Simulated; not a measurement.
# Mo3S: a trial structure relaxed, part 2 of 2

Where does Mo3S go from the start given, ReO3 type (Pm-3m, No. 221)?

DFT PBE, scalar-relativistic, plane waves, PAW.

## 4. Relaxing cell and atoms

Input file input.yaml:

```yaml
crystal:
  lattice:
    - [4.4305578073, 0.0, 0.0]
    - [0.0, 4.4305578073, 0.0]
    - [0.0, 0.0, 4.4305578073]
  atoms:
    - { symbol: Mo, position: [0.5, 0.0, 0.0], spin: 0.2 }
    - { symbol: Mo, position: [0.0, 0.5, 0.0], spin: 0.2 }
    - { symbol: Mo, position: [0.0, 0.0, 0.5], spin: 0.2 }
    - { symbol: S, position: [0.0, 0.0, 0.0] }
basis:
  ecutwfc: 420
kpoints:
  mp_grid: { grid: [10, 10, 10] }
hamiltonian:
  xc: pbe
scf:
  occupations: { method: gaussian, width: 0.1 }
output:
  forces: true
  stress: true
  eigenvalues: true
  populations: true
magnetization:
  spin_polarized: true
relax:
  adjacent_minimum: "off"
  f_tol: 0.01
  max_steps: 80
  cell: { stress_tol: 0.05 }
```

On the command line:

```
$ dft run input.yaml --threads 1 --pin off --max-ram 2560MiB --backend cpu --events-out ev --progress --plain --runs-dir out
```

Output, cut to the lines that bear on the results:

```text
Warning: RAYON_NUM_THREADS=1 ignored (pool sized by the plan → 1); use --threads N
[...]
Pseudopotentials: kind: paw
Pseudopotential: Mo, paw, valence charge 14, recommended cutoff 420 eV (normal), Mo.paw
Pseudopotential: S, paw, valence charge 6, recommended cutoff 420 eV (normal), S.paw
Functional definition: PBE
[...]
Crystal: 4 atoms, lattice volume = 86.971 Å³
Basis set: ecut = 420 eV, 1743 PW (Γ), exchange–correlation on 60×60×60 points (8 copies of the dense FFT grid, shifted against one another)
Bands: 30, of which v1, the nominal top of the filled ones, is band 24 counted from 1 (23 counted from 0)
Symmetry: 48 space group operations
Space group: Pm-3m (ITA 221), of the structure as read, at distance tolerance 4.4e-5 Å
Magnetic group: BNS 221.92 (UNI 1594), of the structure as read, at distance tolerance 4.4e-5 Å
k-points: 56 of 1000
[...]
Starting moments: Σ|m| = 0.6 μB on 3 of 4 sites
[...]
WARN: the starting moments were not kept: the SCF closed with an absolute magnetisation of 4.1e-5 μB, where they sum to 0.6 μB in size (3 sites). That is at most 0.1 of that sum. Measured as dr2_m measures the in/out step, that magnetisation stands 1.3e-10 eV from none, at or under the [...]
        0.000000      -0.000081      -0.000000
        0.000000      -0.000000      -0.000081
  P = ⅓ Tr σ = -0.0001 GPa (-0.001 kbar)
--- Band table (eV; the first three rows and the last of 112) ---
[...]
--- Relaxed structure (3 steps of the walk, 3 accepted, 1 SCFs on fresh bases) ---
  F+E_penalty+E_count = -15764.42332282 eV   max|allowed force component| = 5.654e-30 eV/Å   (the final SCF, on the basis selected at the relaxed cell)
  cell:  # Å, volume = 86.7827 Å³
    - [4.427356027945977, 1.7654357823549661e-34, -1.6049416203226965e-35]
    - [1.7654357823549661e-34, 4.427356027945977, 0.0]
    - [-1.6049416203226965e-35, 0.0, 4.427356027945977]
  atoms:
    - { symbol: Mo, position: [0.5, -2.6531520409936183e-39, -3.537536061212779e-39] }
    - { symbol: Mo, position: [-1.768768030174237e-38, 0.5, -3.537536061213112e-39] }
    - { symbol: Mo, position: [-1.7687680300093941e-38, 8.843840143509365e-40, 0.5] }
    - { symbol: S, position: [-3.537536072538258e-39, 4.421920080917754e-39, 1.0612608181992045e-38] }
--- Löwdin populations: 4 sites ---
  site symbol       q [e]    m [muB]
     0     Mo     14.0069    -0.0000
     1     Mo     14.0069    -0.0000
     2     Mo     14.0069    -0.0000
     3      S      5.5099     0.0000
  spilling = 0.009782 (of n_electrons = 48.000000)
```

Wall time 78 s (1 thread of Arm Neoverse V1, shared host); peak memory 0.49 GiB.

Relaxation path:

| step | energy from step 1 (eV/cell) | largest force component (eV/Å) | pressure (GPa) | volume (Å³) |
| --- | --- | --- | --- | --- |
| 1 | 0.0000 | 0.0000 | -0.30 | 86.97 |
| 2 | -0.0002 | 0.0000 | 0.05 | 86.75 |
| 3 | -0.0002 | 0.0000 | 0.00 | 86.78 |
| 4 | -0.0002 | 0.0000 | 0.00 | 86.78 |

Step 1 is the start. Step 4 repeats the geometry before it on a plane-wave basis chosen anew for that cell, so its energy need not be comparable with the rows above.

|  | before | after | change |
| --- | --- | --- | --- |
| a (Å) | 4.431 | 4.427 | -0.1 % |
| b (Å) | 4.431 | 4.427 | -0.1 % |
| c (Å) | 4.431 | 4.427 | -0.1 % |
| volume (Å³/atom) | 21.74 | 21.70 | -0.2 % |
| shortest distance (Å) | 2.215 | 2.214 | -0.1 % |
| space group (0.01 Å) | Pm-3m | Pm-3m | same |

The run keeps the 48 symmetry operations of the start, so it could not have lowered the symmetry.

Site by site:

| atom | Löwdin electrons |
| --- | --- |
| Mo1 | 14.01 |
| Mo2 | 14.01 |
| Mo3 | 14.01 |
| S4 | 5.51 |

The Löwdin counts miss 0.47 of the 48 electrons, which the atomic orbitals do not span, so they are no charges.

## 5. Results

This closing draws on all 2 parts. Changes of volume or cell count from the first structure of part 1.

Formation energies count from the elements, computed with the same settings in runs not shown here.

```
                          quantity                                                                      value
                              cell  a = 4.427 Å, b = 4.427 Å, c = 4.427 Å, α = 90.00°, β = 90.00°, γ = 90.00°
                       space group                                                            Pm-3m (No. 221)
                            volume                                                              21.70 Å³/atom
                   gap on the mesh                                                               none (metal)
formation energy from the elements                                                             +1.431 eV/atom
```

What this shows: The space group stayed Pm-3m, and from the first guess the volume went from 20.60 to 21.70 Å³/atom. The formation energy of +1.43 eV/atom is positive, so the elements lie lower than this structure; another structure of the compound can lie lower.
